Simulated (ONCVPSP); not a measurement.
**An ONCV potential for Co, from input to tests**

Aim: build the potential from the settings below, then test how well it stands in for the atom: other configurations, scattering, ghost states and the plane-wave cutoff that it needs.

The numbers are computed with ONCVPSP 4.0.1.1 (patched build) (PBE, scalar-relativistic, spin-unpolarised reference atom).

**1. The design**

Typed settings, in words:

* element: cobalt (Co, Z = 27)
* type: optimised norm-conserving Vanderbilt (ONCV)
* frozen core: [Ne] 3s2
* valence charge: 15
* reference configuration: 3p6 3d7 4s2
* partial waves: 4s: rc 2.25 bohr, ncon 4, nbas 8, qcut 2.7 1/bohr, 2 projectors, debl 2.5 Ha; 3p: rc 0.75 bohr, ncon 3, nbas 6, qcut 12.4 1/bohr, 1 projector; 3d: rc 1.55 bohr, ncon 4, nbas 8, qcut 12.4 1/bohr, 3 projectors, debl 2.5 Ha; f scattering state at 0.07 Ha: rc 2.00 bohr, ncon 4, nbas 7, qcut 5.7 1/bohr, 1 projector
* local potential: polynomial inside 0.75 bohr (lpopt 4, dvloc0 0 Ha)
* core correction: Teter function, fcfact 5.75, rcfact 1.15

The nodes and maxima of the atom's own shells, from an earlier all-electron run, set the scale for the radii.

All-electron outer shells of the reference configuration (PBE, scalar-relativistic, ld1.x):

```
shell  level (eV)  outermost node (bohr)  outermost maximum (bohr)
   3s     -102.40                   0.31                      0.66
   3p      -65.64                   0.28                      0.68
   3d       -8.20                      –                      0.66
   4s       -5.47                   0.96                      2.32
   4p       -1.28                   1.05                      3.25
```

**2. The generation run**

File Co.dat:

```
# ATOM AND REFERENCE CONFIGURATION
# atsym  z   nc   nv     iexc    psfile
  Co 27.00    4    3        4      upf
#
#   n    l    f
    1    0    2.00
    2    0    2.00
    2    1    6.00
    3    0    2.00
    3    1    6.00
    3    2    7.00
    4    0    2.00
#
# PSEUDOPOTENTIAL AND OPTIMIZATION
# lmax
    3
#
#   l,   rc,      ep,       ncon, nbas, qcut
    0    2.25    0.00    4    8    2.70
    1    0.75    0.00    3    6   12.40
    2    1.55    0.00    4    8   12.40
    3    2.00    0.07    4    7    5.70
#
# LOCAL POTENTIAL
# lloc, lpopt,  rc(5),   dvloc0
    4    4    0.75    0.00
#
# VANDERBILT-KLEINMAN-BYLANDER PROJECTORs
# l, nproj, debl
    0    2    2.50
    1    1    3.10
    2    3    2.50
    3    1    3.80
#
# MODEL CORE CHARGE
# icmod, fcfact, rcfact
    3    5.75    1.15
#
# LOG DERIVATIVE ANALYSIS
# epsh1, epsh2, depsh
   -4.00    5.00    0.02
#
# OUTPUT GRID
# rlmax, drl
    6.00    0.01
#
# TEST CONFIGURATIONS
# ncnf
    4
# nvcnf
#   n    l    f
    3
    3    1    6.00
    3    2    7.00
    4    0    1.00
#
    3
    3    1    6.00
    3    2    7.00
    4    0    0.00
#
    3
    3    1    6.00
    3    2    6.00
    4    0    0.00
#
    4
    3    1    6.00
    3    2    7.00
    4    0    0.00
    4    1    2.00
#
```

On the command line:

```
$ oncvpsp.x < Co.dat > Co.out
```

The output, Co.out (without the consistency checks and plot data):

```text
ONCVPSP  (Optimized Norm-Conservinng Vanderbilt PSeudopotential)
scalar-relativistic version 4.0.1.1, modified

#   n    l    f        energy (Ha)
    1    0    2.00    -2.7904129E+02
    2    0    2.00    -3.3037771E+01
    2    1    6.00    -2.8294827E+01
    3    0    2.00    -3.7633027E+00
    3    1    6.00    -2.4121014E+00
    3    2    7.00    -3.0149814E-01
    4    0    2.00    -2.0102196E-01

Reference configufation results
  iterations    28
  all-electron total energy (Ha)   -1.39314596D+03

Begin loop to  construct optimized pseudo wave functions
and semi-local pseudopoentials for all angular momenta

   Wellstate for l =  0  n =  6
     eigenvalue =   2.2990
     asymptotic potential =   2.7990
     half-point radius =  3.9663

Calculating optimized projector #   1

 for l=   0

    Fraction of norm inside rc  0.323036
    Optimizing pswf for qcut=   2.70 a_B^-1,  ecut=   3.66 Ha
    Residual kinetic energy error=  2.20D-03 Ha

    Energy error per electron        Cutoff
         Ha          eV             Ha
         0.01000     0.27211        2.38
         0.00100     0.02721        5.87
         0.00010     0.00272       28.85
         0.00001     0.00027       34.98

Calculating optimized projector #   2

 for l=   0

    Fraction of norm inside rc  0.144618
    Optimizing pswf for qcut=   2.70 a_B^-1,  ecut=   3.66 Ha
    Residual kinetic energy error=  1.60D-01 Ha

    Energy error per electron        Cutoff
         Ha          eV             Ha
         0.01000     0.27211        9.20
         0.00100     0.02721       33.96
         0.00010     0.00272       43.57
         0.00001     0.00027       48.61

Calculating optimized projector #   1

 for l=   1

    Fraction of norm inside rc  0.471156
    Optimizing pswf for qcut=  12.42 a_B^-1,  ecut=  77.07 Ha
    Residual kinetic energy error=  2.16D-04 Ha

    Energy error per electron        Cutoff
         Ha          eV             Ha
         0.01000     0.27211       27.90
         0.00100     0.02721       63.58
         0.00010     0.00272      115.23
         0.00001     0.00027      269.80

   Wellstate for l =  2  n =  5
     eigenvalue =   2.1985
     asymptotic potential =   2.6985
     half-point radius =  3.3928

   Wellstate for l =  2  n =  6
     eigenvalue =   4.6985
     asymptotic potential =   5.1985
     half-point radius =  3.1364

Calculating optimized projector #   1

 for l=   2

    Fraction of norm inside rc  0.823364
    Optimizing pswf for qcut=  12.39 a_B^-1,  ecut=  76.77 Ha
    Residual kinetic energy error=  1.32D-07 Ha

    Energy error per electron        Cutoff
         Ha          eV             Ha
         0.01000     0.27211       42.18
         0.00100     0.02721       50.79
         0.00010     0.00272       57.63
         0.00001     0.00027       63.58

Calculating optimized projector #   2

 for l=   2

    Fraction of norm inside rc  0.118462
    Optimizing pswf for qcut=  12.39 a_B^-1,  ecut=  76.77 Ha
    Residual kinetic energy error=  5.42D-08 Ha

    Energy error per electron        Cutoff
         Ha          eV             Ha
         0.01000     0.27211       41.94
         0.00100     0.02721       51.95
         0.00010     0.00272       59.96
         0.00001     0.00027       66.48

Calculating optimized projector #   3

 for l=   2

    Fraction of norm inside rc  0.134946
    Optimizing pswf for qcut=  12.39 a_B^-1,  ecut=  76.77 Ha
    Residual kinetic energy error=  7.37D-07 Ha

    Energy error per electron        Cutoff
         Ha          eV             Ha
         0.01000     0.27211       47.06
         0.00100     0.02721       57.14
         0.00010     0.00272       65.13
         0.00001     0.00027       71.08

   Wellstate for l =  3  n =  4
     eigenvalue =   0.0700
     asymptotic potential =   0.5700
     half-point radius = 36.6141

Calculating optimized projector #   1

 for l=   3

    Fraction of norm inside rc  0.000006
    Optimizing pswf for qcut=   5.70 a_B^-1,  ecut=  16.24 Ha
    Residual kinetic energy error=  7.97D-10 Ha

    Energy error per electron        Cutoff
         Ha          eV             Ha
         0.01000     0.27211        0.04
         0.00100     0.02721        0.20
         0.00010     0.00272        0.40
         0.00001     0.00027        0.96

Construct Vanderbilt / Kleinmman-Bylander projectors

B matrix Hermiticity error, ll=   0
   1   2   -1.0228E-04

  Orthonormal projector coefficients  1.0861E+01  1.2710E+00

B matrix Hermiticity error, ll=   2
   1   2   -2.2151E-04
   1   3    3.0486E-04
   2   3    1.4961E-04

  Orthonormal projector coefficients -7.8045E+00 -4.0352E+00 -8.2049E-01

Model core correction analysis
  based on d2Exc/dn_idn_j

d2excae - all-electron derivatives

   -3.846471D-02   -2.849927D-02   -2.298839D-03
   -2.849953D-02   -2.608453D-02   -6.826850D-03
   -2.298500D-03   -6.825291D-03   -3.164991D-02

d2excps - pseudofunction derivatives with no core correction

   -4.491111D-02   -3.384473D-02   -2.077940D-03
   -3.384510D-02   -2.996828D-02   -6.934730D-03
   -2.077572D-03   -6.933078D-03   -3.168791D-02

rms 2nd derivative error    3.557636E-03

rmatch, rhocmatch    0.4237   36.5482

Teter function model core charge with specified parameters

d2excps - pseudofunction derivatives with core correction

   -4.307684D-02   -3.354853D-02   -2.058985D-03
   -3.354886D-02   -2.996446D-02   -6.932094D-03
   -2.058615D-03   -6.930443D-03   -3.168776D-02

rms 2nd derivative error    3.117245E-03

Pseudoatom total energy -104.938938

Diagnostic tests using Vanderbilt-Kleinman-Bylander pseudopotentials
  1 or more projectors used as specified by nproj input data

   l    rcore       rmatch      e in        delta e   norm test  slope test

   0   2.2617911   2.3304640  -0.2010220  -0.0000005   1.0000195   1.0001995
   0   2.2617911   2.3304640   2.2989780   0.0000185   1.0001608   1.0001608

   1   0.7523571   0.7752003  -2.4121014  -0.0000159   1.0000037   1.0001796

   2   1.5515998   1.5987097  -0.3014981  -0.0000042   1.0001133   1.0001197
   2   1.5515998   1.5987097   2.1985019   0.0000423   1.0002016   1.0002016
   2   1.5515998   1.5987097   4.6985019   0.0000294   1.0003471   1.0003471

   3   2.0067482   2.0676774   0.0700000   0.0000078   1.0000009   1.0000009

 Testing for bound ghosts
   n   l    E NL Schr. Eq   E Basis Diag.   E Cutoff

       0                       -2.374589     50.93  WARNING - GHOST(-)
   1   0       -0.201023       -0.195844     50.93

   2   1       -2.412117       -2.395911    172.97

   3   2       -0.301502       -0.299977    184.24

 Testing for highly-localized positive-energy ghosts
       l    <radius>/rc     E Basis Diag.   E Cutoff

       3        0.647587        3.028620     52.31  WARNING - GHOST(+)

Test configuration 0

   n   l     f        eae           eps        diff
   1   0  2.0000 -279.04129361
   2   0  2.0000  -33.03777093
   2   1  6.0000  -28.29482653
   3   0  2.0000   -3.76330270
   3   1  6.0000   -2.41210144   -2.41211734   -1.59D-05
   3   2  7.0000   -0.30149814   -0.30150238   -4.24D-06
   4   0  2.0000   -0.20102196   -0.20102251   -5.44D-07

    Total energies and differences
      AE_ref= -1.39314596D+03  AE_tst= -1.39314596D+03  dif=  0.00D+00
      PS_ref= -1.04938938D+02  PS_tst= -1.04938938D+02  dif=  7.39D-13
      PSP excitation error= -7.39D-13

Test configuration 1

   n   l     f        eae           eps        diff
   1   0  2.0000 -279.36759378
   2   0  2.0000  -33.35691557
   2   1  6.0000  -28.61456758
   3   0  2.0000   -4.08745788
   3   1  6.0000   -2.73676600   -2.73485960    1.91D-03
   3   2  7.0000   -0.62324404   -0.62272568    5.18D-04
   4   0  1.0000   -0.46903058   -0.46926899   -2.38D-04

    Total energies and differences
      AE_ref= -1.39314596D+03  AE_tst= -1.39281409D+03  dif=  3.32D-01
      PS_ref= -1.04938938D+02  PS_tst= -1.04606934D+02  dif=  3.32D-01
      PSP excitation error= -1.35D-04

Test configuration 2

   n   l     f        eae           eps        diff
   1   0  2.0000 -279.74961545
   2   0  2.0000  -33.72818336
   2   1  6.0000  -28.98672406
   3   0  2.0000   -4.46431717
   3   1  6.0000   -3.11384592   -3.10909568    4.75D-03
   3   2  7.0000   -0.99457889   -0.99320470    1.37D-03

    Total energies and differences
      AE_ref= -1.39314596D+03  AE_tst= -1.39219723D+03  dif=  9.49D-01
      PS_ref= -1.04938938D+02  PS_tst= -1.03989598D+02  dif=  9.49D-01
      PSP excitation error= -6.15D-04

Test configuration 3

   n   l     f        eae           eps        diff
   1   0  2.0000 -280.48161099
   2   0  2.0000  -34.48219464
   2   1  6.0000  -29.73874515
   3   0  2.0000   -5.17238321
   3   1  6.0000   -3.81319088   -3.80862263    4.57D-03
   3   2  6.0000   -1.65982375   -1.65403519    5.79D-03

    Total energies and differences
      AE_ref= -1.39314596D+03  AE_tst= -1.39087905D+03  dif=  2.27D+00
      PS_ref= -1.04938938D+02  PS_tst= -1.02674539D+02  dif=  2.26D+00
      PSP excitation error=  2.51D-03

Test configuration 4

   n   l     f        eae           eps        diff
   1   0  2.0000 -279.16892947
   2   0  2.0000  -33.15807640
   2   1  6.0000  -28.41553983
   3   0  2.0000   -3.89053046
   3   1  6.0000   -2.53962968   -2.53450559    5.12D-03
   3   2  7.0000   -0.42460437   -0.42249018    2.11D-03
   4   1  2.0000   -0.10258486   -0.10266469   -7.98D-05

    Total energies and differences
      AE_ref= -1.39314596D+03  AE_tst= -1.39281598D+03  dif=  3.30D-01
      PS_ref= -1.04938938D+02  PS_tst= -1.04608951D+02  dif=  3.30D-01
      PSP excitation error= -1.62D-05
```

Wall time 5 s (1 thread of Neoverse-V1, shared host).

Partial waves on a coarse radial grid (AE all-electron, PS pseudo):

```
r (bohr)    4s AE   4s PS
   0.113   0.1055  0.0172
   0.225   0.1293  0.0343
   0.338  -0.0588  0.0524
   0.450  -0.2147  0.0728
   0.563  -0.2729  0.0978
   0.675  -0.2459  0.1278
   0.788  -0.1650  0.1634
   0.900  -0.0592  0.2024
   1.013   0.0547  0.2441
   1.125   0.1636  0.2867
   1.238   0.2635  0.3313
   1.350   0.3499  0.3777
   1.463   0.4237  0.4266
   1.575   0.4840  0.4758
   1.688   0.5327  0.5229
   1.800   0.5702  0.5634
   1.913   0.5983  0.5952
   2.025   0.6177  0.6169
   2.138   0.6300  0.6300
   2.250   0.6360  0.6360
   2.363   0.6366  0.6366
   2.475   0.6326  0.6326
   2.588   0.6248  0.6248
   2.700   0.6139  0.6138
   2.813   0.6002  0.6002
   2.925   0.5846  0.5846
```

Densities times 4π (e/bohr³); a dash where the program caps the true core:

```
r (bohr)  pseudo valence  true core  model core
   0.113           3.214          –       177.1
   0.338           26.96      120.9        42.3
   0.563           41.41         12         1.3
   0.788           25.48       4.69    0.003894
   1.013           10.23        1.5   9.539e-05
   1.238           4.007     0.4175    2.96e-06
   1.463            1.79     0.1099           0
   1.688           0.927    0.02829           0
   1.913          0.5511   0.007246           0
   2.138          0.3584    0.00186           0
   2.363          0.2453  0.0004789           0
   2.588          0.1728   0.000124           0
   2.813          0.1235  3.224e-05           0
```

**3. The configuration tests of the same run**

The tests as a table, with energies relative to 3p6 3d7 4s2.

```csv
valence configuration,charge,ΔE all-electron (eV),error AE − PS (meV)
3p6 3d7 4s1,+1,9.031,-3.7
3p6 3d7 4s0,+2,25.816,-17
3p6 3d6 4s0,+3,61.686,+68
3p6 3d7 4s0 4p2,0,8.979,-0.4
```

**4. Logarithmic derivatives**

Taken from the files of the generation run. The phase is arctan(r·R′/R) of the radial function R, unwrapped, with energies in Ha. A pole is an energy at which the radial function vanishes at the test radius. The pseudo phase is shifted by a multiple of π to meet the all-electron one at the reference energy. Levels narrower than the energy grid can be missing from the poles. The last column is the largest difference on the grid between −0.5 and +0.5 Ha.

| channel | radius (bohr) | reference (Ha) | poles AE | poles PS | window around the reference with phases within 0.05 rad (Ha) | largest difference near zero (rad) |
| --- | --- | --- | --- | --- | --- | --- |
| s | 2.29 | -0.20 | -3.76, 1.21 | -2.36, 1.21 | -2.3 to 3.2 | 0.000 |
| p | 0.76 | -2.41 | none | none | the whole range | 0.003 |
| d | 1.57 | -0.30 | 0.18 | 0.18 | the whole range | 0.000 |
| f | 2.03 | 0.07 | 3.73 | 3.01, 4.25 | below 2.9 | 0.000 |

Phases (rad) along the scan:

```
E (Ha)    p AE    p PS    d AE    d PS
 -3.98  -0.584  -0.587   1.282   1.282
 -3.50  -0.718  -0.720   1.256   1.256
 -3.02  -0.834  -0.834   1.222   1.222
 -2.54  -0.932  -0.932   1.174   1.174
 -2.06  -1.016  -1.016   1.100   1.100
 -1.58  -1.087  -1.087   0.967   0.967
 -1.10  -1.147  -1.148   0.636   0.636
 -0.62  -1.199  -1.201  -0.453  -0.453
 -0.14  -1.244  -1.246  -1.351  -1.351
  0.34  -1.284  -1.287  -1.647  -1.647
  0.82  -1.319  -1.322  -1.827  -1.827
  1.30  -1.350  -1.354  -2.017  -2.017
  1.78  -1.377  -1.382  -2.314  -2.314
  2.26  -1.402  -1.408  -2.892  -2.892
  2.74  -1.425  -1.432  -3.652  -3.652
  3.22  -1.446  -1.454  -4.105  -4.105
  3.70  -1.465  -1.474  -4.325  -4.325
  4.18  -1.483  -1.493  -4.449  -4.449
  4.66  -1.500  -1.511  -4.528  -4.528
```

**5. Plane-wave cutoff and ghosts**

From the same output: the cutoffs (Ha) at which the residual kinetic energy of the hardest occupied pseudo-wave falls to 1 and 0.1 mHa per electron are 64 Ha and 115 Ha.

The program's own ghost test: GHOST(-) flagged for s at -64.6 eV; GHOST(+) flagged for f at 82.4 eV.

Cutoff (Ha) at which the first wave of each channel reaches a given error (Ha per electron):

```
  error     s      p     d    f
1.0e-02   2.4   27.9  42.2  0.0
3.2e-03   3.4   51.3  46.5  0.1
1.0e-03   5.9   63.6  50.8  0.2
3.2e-04  16.3   73.5  54.4  0.3
1.0e-04  28.9  115.2  57.6  0.4
3.2e-05  32.5  192.5  61.0  0.6
1.0e-05  35.0  269.8  63.6  1.0
```

**6. Outcome**

```
                                                quantity                     value
  cutoffs for 1 and 0.1 mHa per electron, occupied waves          64 Ha and 115 Ha
                                            bound ghosts            s at -64.62 eV
                                          GHOST(+) flags                f at 82 eV
                            largest test error (AE − PS)  +68 meV, for 3p6 3d6 4s0
largest phase difference near zero energy, channels read                 0.003 rad
 rms error of d²Exc/dn², without and with the model core         3.56 and 3.12 mHa
```

What this shows: It has a bound ghost (s), a state that the atom doesn't have, and that rules the file out. By total energies transferability is fair: the largest error is 68 meV on 61.7 eV, for 3p6 3d6 4s0. That test lies far up in energy; among those under 40 eV, nearer to bonding, the largest error is 17 meV. By its cutoff, 64 Ha for the looser tolerance, it is hard. At the looser tolerance the 3p wave is the slowest; 3d needs 51 Ha. Near zero energy the phases of the channels with partial waves agree within 0.003 rad. The program also flags highly localised states, GHOST(+) (f).
